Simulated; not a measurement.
# CsI (SMILES [I][Cs]) at RPA@PBE0/def2-TZVP (core potential)

What is the energy change on altering one bond length of CsI at RPA@PBE0/def2-TZVP (core potential)? 

The results are computed with an electronic-structure code.

### 1 The system as given

CsI has 2 atoms, charge 0, and is taken as a singlet. As SMILES, `[I][Cs]`. Geometry: the measured bond length.

Bond lengths: I1–Cs2 3.315 Å.

### 2 A single-point energy at RPA@PBE0/def2-TZVP (core potential)

input.yaml

```yaml
crystal:
  periodic: [false, false, false]
  atoms:
    - {symbol: I, position_ang: [0.000000, 0.000000, 0.000000]}
    - {symbol: Cs, position_ang: [0.000000, 0.000000, 3.315192]}
basis:
  gaussian: {orbitals: def2-TZVP}
hamiltonian: {xc: pbe0}
correlation: {method: rpa, frozen_orbitals: {Cs: 0, I: 4}}
accuracy: high
```

Launch:

```sh
dft run input.yaml --threads 1 --pin off --max-ram 3480MiB --events-out events.jsonl --progress --plain --runs-dir runs
```

What it wrote:

```text
Warning: RAYON_NUM_THREADS=1 ignored (pool sized by the plan → 1); use --threads N
Functional definition: PBE0
  name "PBE0"
  parameter a = 0.25
  parameter kappa = 0.804
  parameter beta = 0.06672455060314922
  exchange = (1 - a)*pbe_x(kappa = kappa, mu = beta*pi^2/3) + a*exact_x
  correlation = pbe_c(beta = beta)
1339 factors; integrals over basis functions are off by at most 3.1e-9 eV
mean field evaluation 1: about -8651.1029 eV, gradient 1.6e1 eV
mean field evaluation 2: about -8651.1265 eV, gradient 1.6e1 eV
mean field evaluation 4: about -8652.2462 eV, gradient 1.5e0 eV
mean field evaluation 8: about -8652.2522 eV, gradient 1.4e-2 eV
mean field evaluation 16: about -8652.2522 eV, gradient 7.7e-7 eV
mean field -8652.25217064 eV, -317.9644025640 hartree, gradient 6.4e-8 eV, S^2 0.000000; 0 other end points of the search recorded, 0 dependent functions left out
4 core orbitals not correlated: weight in the atoms' cores, before any rotation towards them, 1.000 or more for the frozen orbitals, at most 0.000 for the correlated occupied ones
reference -8615.32121176 eV, -316.6072148578 hartree; 13, 13 occupied and 62, 62 virtual orbitals, 1339 factors
Total energy: -8634.79285601 eV, -317.3227845854 hartree
```

Run time: 11 s. Hardware: 1 thread of Arm Neoverse V1, shared host; peak memory 0.24 GiB.

### 3 The distorted shape at the same level

run.yaml

```yaml
crystal:
  periodic: [false, false, false]
  atoms:
    - {symbol: I, position_ang: [0.000000, 0.000000, -3.978208]}
    - {symbol: Cs, position_ang: [0.000000, 0.000000, 3.315192]}
basis:
  gaussian:
    orbitals: def2-TZVP
hamiltonian:
  xc: pbe0
correlation:
  method: rpa
  frozen_orbitals: {Cs: 0, I: 4}
accuracy: high
```

Launch:

```sh
dft run run.yaml --threads 1 --pin off --max-ram 3480MiB --events-out events.jsonl --progress --plain --runs-dir runs
```

What it wrote, shortened:

```text
Warning: RAYON_NUM_THREADS=1 ignored (pool sized by the plan → 1); use --threads N
[... 2 set-up lines as earlier in the session ...]
[...]
1254 factors; integrals over basis functions are off by at most 7.6e-9 eV
[...]
mean field -8650.04819546 eV, -317.8834079700 hartree, gradient 2.4e-8 eV, S^2 0.000000; 2 other end points of the search recorded, 0 dependent functions left out; unrestricted orbitals would lower it
4 core orbitals not correlated: weight in the atoms' cores, before any rotation towards them, 1.000 or more for the frozen orbitals, at most 0.000 for the correlated occupied ones
reference -8613.15816697 eV, -316.5277244277 hartree; 13, 13 occupied and 62, 62 virtual orbitals, 1254 factors
Total energy: -8632.71219905 eV, -317.2463218527 hartree
```

Wall time 17 s (1 thread of Arm Neoverse V1, shared host); peak memory 0.25 GiB.

### 4 What came out

At RPA@PBE0/def2-TZVP (core potential), 4 core orbitals frozen:

| quantity | value |
| --- | --- |
| first shape: total energy | -317.32278 Eh |
| first shape: RPA correlation energy (valence) | -715.6 mEh |
| distorted shape: total energy | -317.24632 Eh |
| distorted shape: RPA correlation energy (valence) | -718.6 mEh |
| energy change with the I1–Cs2 bond stretched from 3.315 to 7.293 Å | 2.081 eV |

**Reading.** One bond (distorted shape) is far stretched, which a spin-restricted single reference describes badly; a broken-symmetry solution may lie lower. With the I1–Cs2 bond stretched from 3.315 to 7.293 Å the energy rises by 2.08 eV (48 kcal/mol). The first shape isn't relaxed at this level, so the change isn't measured from a minimum. The restricted solution (distorted shape) is unstable to spin breaking: an unrestricted one lies lower.
